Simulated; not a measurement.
**C4H9N (cyclobutylamine) at SVWN5/def2-SVP**

Aim: the electronic atomisation energy of C4H9N (cyclobutylamine) at SVWN5/def2-SVP, from 4 runs. 

The calculation is run with an electronic-structure code.

34 further runs of the same task are left out: 34 set aside as unsound or not needed. Runs told in other sessions of the task aren't counted.

### 1 The molecule

The species is C4H9N (14 atoms), meant as a singlet with charge 0. SMILES: `NC1CCC1`. The shape is that of a PBE0-D4/def2-TZVP optimisation. This is one conformer, not always the lowest.

Bond lengths: N1–C2 1.446 Å, C2–C3 1.537 Å, C3–C4 1.540 Å, C2–C5 1.537 Å, C4–C5 1.540 Å, N1–H6 1.014 Å, N1–H7 1.014 Å, C2–H8 1.101 Å, C3–H9 1.092 Å, C3–H10 1.093 Å, C4–H11 1.092 Å, C4–H12 1.090 Å, C5–H13 1.092 Å, C5–H14 1.093 Å. Some angles: N1–C2–C3 116.8°, N1–C2–C5 116.8°, C3–C2–C5 88.2°, C2–C3–C4 88.2°, C3–C4–C5 88.0°, C2–C5–C4 88.2°, N1–C2–H8 113.8°, C3–C2–H8 109.2°, C5–C2–H8 109.2°, C2–N1–H6 110.4°.

### 2 A single-point energy at SVWN5/def2-SVP

job.yaml

```yaml
crystal:
  periodic: [false, false, false]
  atoms:
    - {symbol: N, position_ang: [-1.210760, 0.379800, 1.437880]}
    - {symbol: C, position_ang: [-0.595880, -0.218410, 0.273490]}
    - {symbol: C, position_ang: [0.882920, -0.619240, 0.398220]}
    - {symbol: C, position_ang: [1.095800, -0.094430, -1.034250]}
    - {symbol: C, position_ang: [-0.192190, 0.733180, -0.864300]}
    - {symbol: H, position_ang: [-2.139910, 0.717190, 1.212490]}
    - {symbol: H, position_ang: [-1.323230, -0.310580, 2.171820]}
    - {symbol: H, position_ang: [-1.165090, -1.062820, -0.146330]}
    - {symbol: H, position_ang: [1.120740, -1.662550, 0.613560]}
    - {symbol: H, position_ang: [1.373900, 0.023910, 1.132330]}
    - {symbol: H, position_ang: [0.973650, -0.885210, -1.777340]}
    - {symbol: H, position_ang: [2.020620, 0.442300, -1.246860]}
    - {symbol: H, position_ang: [-0.864700, 0.835020, -1.717980]}
    - {symbol: H, position_ang: [0.024130, 1.721840, -0.452720]}
basis:
  gaussian:
    orbitals: def2-SVP
output: {orbitals: {seedname: orbitals}}
total_charge: 0
hamiltonian:
  xc: {name: SVWN5}
magnetization:
  spin_polarized: false
accuracy: high
```

Launch:

```console
$ dft run job.yaml --threads 1 --pin off --max-ram 3480MiB --events-out events.jsonl --progress --plain --runs-dir runs
```

The log of the run:

```text
Warning: RAYON_NUM_THREADS=1 ignored (pool sized by the plan → 1); use --threads N
Functional definition: SVWN5
  name "SVWN5"
  exchange = slater_x
  correlation = vwn5_c
2931 factors; integrals over basis functions are off by at most 3.5e-9 eV
mean field evaluation 1: about -5711.9559 eV, gradient 7.9e1 eV
mean field evaluation 2: about -5682.3857 eV, gradient 1.3e2 eV
mean field evaluation 4: about -5727.2220 eV, gradient 6.0e0 eV
mean field evaluation 8: about -5727.3028 eV, gradient 2.4e-1 eV
mean field evaluation 16: about -5727.3029 eV, gradient 1.0e-5 eV
mean field -5727.30294758 eV, -210.4745012182 hartree, gradient 6.3e-8 eV, S^2 0.000000; 0 other end points of the search recorded, 0 dependent functions left out
reference -5727.30295128 eV, -210.4745013540 hartree; 20, 20 occupied and 95, 95 virtual orbitals, 2931 factors
Total energy: -5727.30295128 eV, -210.4745013540 hartree
```

It took 3.6 s on 1 thread of AMD EPYC 9R45 (Zen 5), shared host; peak memory 0.41 GiB.

### 3 The C atom

run.yaml

```yaml
crystal:
  periodic: [false, false, false]
  atoms:
    - symbol: C
      position_ang: [0.000000, 0.000000, 0.000000]
basis:
  gaussian: {orbitals: def2-SVP}
magnetization: {spin_polarized: true, initial_magnetization: 2}
hamiltonian: {xc: {name: SVWN5}}
accuracy: high
```

Run the same way, it converges to -37.42165 Eh (log not shown).

### 4 The H atom, same level

job.yaml

```yaml
crystal:
  periodic: [false, false, false]
  atoms:
    - {symbol: H, position_ang: [0.000000, 0.000000, 0.000000]}
basis:
  gaussian:
    orbitals: def2-SVP
magnetization:
  spin_polarized: true
  initial_magnetization: 1
hamiltonian:
  xc: {name: SVWN5}
accuracy: high
```

Launch:

```console
$ dft run job.yaml --threads 1 --pin off --max-ram 3480MiB --events-out events.jsonl --progress --plain --runs-dir runs
```

The log of the run:

```text
Warning: RAYON_NUM_THREADS=1 ignored (pool sized by the plan → 1); use --threads N
Functional definition: SVWN5
  name "SVWN5"
  exchange = slater_x
  correlation = vwn5_c
15 factors; integrals over basis functions are off by at most 8.9e-10 eV
mean field evaluation 1: about -12.9915 eV, gradient 3.1e-1 eV
mean field evaluation 2: about -12.9914 eV, gradient 3.1e-1 eV
mean field evaluation 4: about -12.9926 eV, gradient 1.4e-5 eV
mean field evaluation 8: about -12.9926 eV, gradient 2.8e-8 eV
mean field -12.99257338 eV, -0.4774682650 hartree, gradient 2.8e-8 eV, S^2 0.750000; 0 other end points of the search recorded, 0 dependent functions left out
reference -12.99257482 eV, -0.4774683181 hartree; 1, 0 occupied and 4, 5 virtual orbitals, 15 factors
Total energy: -12.99257482 eV, -0.4774683181 hartree
```

It took 0.08 s on 1 thread of AMD EPYC 9R45 (Zen 5), shared host.

### 5 The N atom at the same level

in.yaml

```yaml
crystal:
  periodic: [false, false, false]
  atoms:
    - {symbol: "N", position_ang: [0.000000, 0.000000, 0.000000]}
basis:
  gaussian:
    orbitals: def2-SVP
magnetization:
  spin_polarized: true
  initial_magnetization: 3
hamiltonian:
  xc: {name: SVWN5}
accuracy: high
```

Launch:

```console
$ dft run in.yaml --threads 1 --pin off --max-ram 3480MiB --events-out events.jsonl --progress --plain --runs-dir runs
```

The log of the run:

```text
Warning: RAYON_NUM_THREADS=1 ignored (pool sized by the plan → 1); use --threads N
Functional definition: SVWN5
  name "SVWN5"
  exchange = slater_x
  correlation = vwn5_c
95 factors; integrals over basis functions are off by at most 1.2e-9 eV
mean field evaluation 1: about -1471.0222 eV, gradient 6.0e0 eV
mean field evaluation 2: about -1471.0954 eV, gradient 4.8e0 eV
mean field evaluation 4: about -1471.2151 eV, gradient 8.5e-3 eV
mean field evaluation 8: about -1471.2150 eV, gradient 5.7e-6 eV
mean field -1471.21500311 eV, -54.0661541389 hartree, gradient 2.9e-9 eV, S^2 3.752675; 0 other end points of the search recorded, 0 dependent functions left out
reference -1471.21500406 eV, -54.0661541738 hartree; 5, 2 occupied and 9, 12 virtual orbitals, 95 factors
Total energy: -1471.21500406 eV, -54.0661541738 hartree
```

Run time: 0.1 s. Hardware: 1 thread of AMD EPYC 9R45 (Zen 5), shared host.

### 6 Summary of results

At SVWN5/def2-SVP:

| quantity | value |
| --- | --- |
| molecule: total energy | -210.47450 Eh |
| molecule: HOMO energy | -5.02 eV |
| molecule: LUMO energy | 0.81 eV |
| molecule: HOMO–LUMO gap | 5.83 eV |
| C atom: total energy | -37.42165 Eh |
| C atom: ⟨S²⟩ | 2.002 |
| H atom: total energy | -0.47747 Eh |
| H atom: ⟨S²⟩ | 0.750 |
| N atom: total energy | -54.06615 Eh |
| N atom: ⟨S²⟩ | 3.753 |
| electronic atomisation energy | 65.975 eV |

Taking the molecule apart into free atoms costs 65.98 eV (6366 kJ/mol), before zero-point energy and without spin-orbit coupling.
